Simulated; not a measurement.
# TlSnH2: from a guess to a relaxed structure, part 3 of 3

The task: take a trial cell of TlSnH2 to zero force and stress.

DFT PBE, scalar-relativistic, plane waves, PAW.

## 5. Changed: occupations.method cold, occupations.width 0.005

File input.yaml:

```yaml
crystal:
  lattice:
    - [3.6565518275, 0.0, 0.0]
    - [-1.8282759138, 3.1666667728, 0.0]
    - [0.0, 0.0, 6.2677600358]
  atoms:
    - { symbol: Tl, position: [0.3333333333, 0.6666666667, 0.347120224] }
    - { symbol: Sn, position: [0.6666666667, 0.3333333333, 0.8423401748] }
    - { symbol: H, position: [0.0, 0.0, 0.9588339947] }
    - { symbol: H, position: [0.3333333333, 0.6666666667, 0.7206752566] }
basis:
  ecutwfc: 420
kpoints:
  mp_grid: { grid: [12, 12, 8] }
hamiltonian:
  xc: pbe
scf:
  occupations: { method: cold, width: 0.005 }
output:
  forces: true
  eigenvalues: true
  stress: true
```

Run with:

```bash
$ dft run input.yaml --threads 1 --pin off --max-ram 2560MiB --backend cpu --events-out ev --progress --plain --runs-dir out
```

Output (excerpt; [...] marks lines left out):

```text
Warning: RAYON_NUM_THREADS=1 ignored (pool sized by the plan → 1); use --threads N
[...]
Pseudopotentials: kind: paw
Pseudopotential: Tl, paw, valence charge 13, recommended cutoff 420 eV (normal), Tl.paw
Pseudopotential: Sn, paw, valence charge 14, recommended cutoff 420 eV (normal), Sn.paw
Pseudopotential: H, paw, valence charge 1, recommended cutoff 420 eV (normal), H.paw
Functional definition: PBE
[...]
Crystal: 4 atoms, lattice volume = 72.575 Å³
[...]
--- Stress (GPa, compression-positive) ---
        0.002758      -0.000000       0.000000
        0.000000       0.002758      -0.000000
        0.000000      -0.000000      -0.016190
  P = ⅓ Tr σ = -0.0036 GPa (-0.036 kbar)
--- Band table (eV; the first three rows and the last of 131) ---
  k-point 0: bands = ["-13.6751", "-13.6751", "-13.6608", "-13.6131", "-13.6131", "-3.6993", "-3.4969", "-3.4969", "-3.3373", "-3.3373", "-2.7100", "1.1462", "2.9913", "9.9474", "11.3018", "12.3413", "12.3413", "14.1964", "15.2129"]
[...]
```

Wall time 13 s (1 thread of Intel Xeon at 2.70GHz, shared host); peak memory 0.5 GiB.

| run | ending | energy change | pressure (GPa) | gap (eV) | force (eV/Å) | cycles | time |
| --- | --- | --- | --- | --- | --- | --- | --- |
| step 4 | converged | 0 | 0.0 | 0.00 | 0.01 | - | 1.7 min |
| variant | converged | 0.0 meV/atom (σ→0) | 0.0 | 0.00 | 0.01 | 6 | 13 s |

Changing the smearing leaves the energy as it was (0.0 meV/atom).

## 6. What came out

What follows sums up all 3 parts. Changes of volume or cell count from the first structure of part 1.

| quantity | value |
| --- | --- |
| symmetry at the end (tolerance 0.05 Å) | space group P3m1 (No. 156) |
| conventional cell | a = 3.657 Å, b = 3.657 Å, c = 6.268 Å, α = 90.00°, β = 90.00°, γ = 120.00° |
| volume | 18.14 Å³/atom |
| energy over the elements (uncorrected; H, N, O, F and Cl as molecules), grey Sn | +0.38 eV/atom |
| gap on the mesh | none (metal) |

In words: The space group P3m1 (No. 156) is kept, and the volume per atom grows by 41.7 % from the first guess. The formation energy is positive, so the separate elements lie lower. No finished test with a distortion of lower symmetry is shown, so the end may be a saddle point. Spin-orbit coupling is left out for Tl.
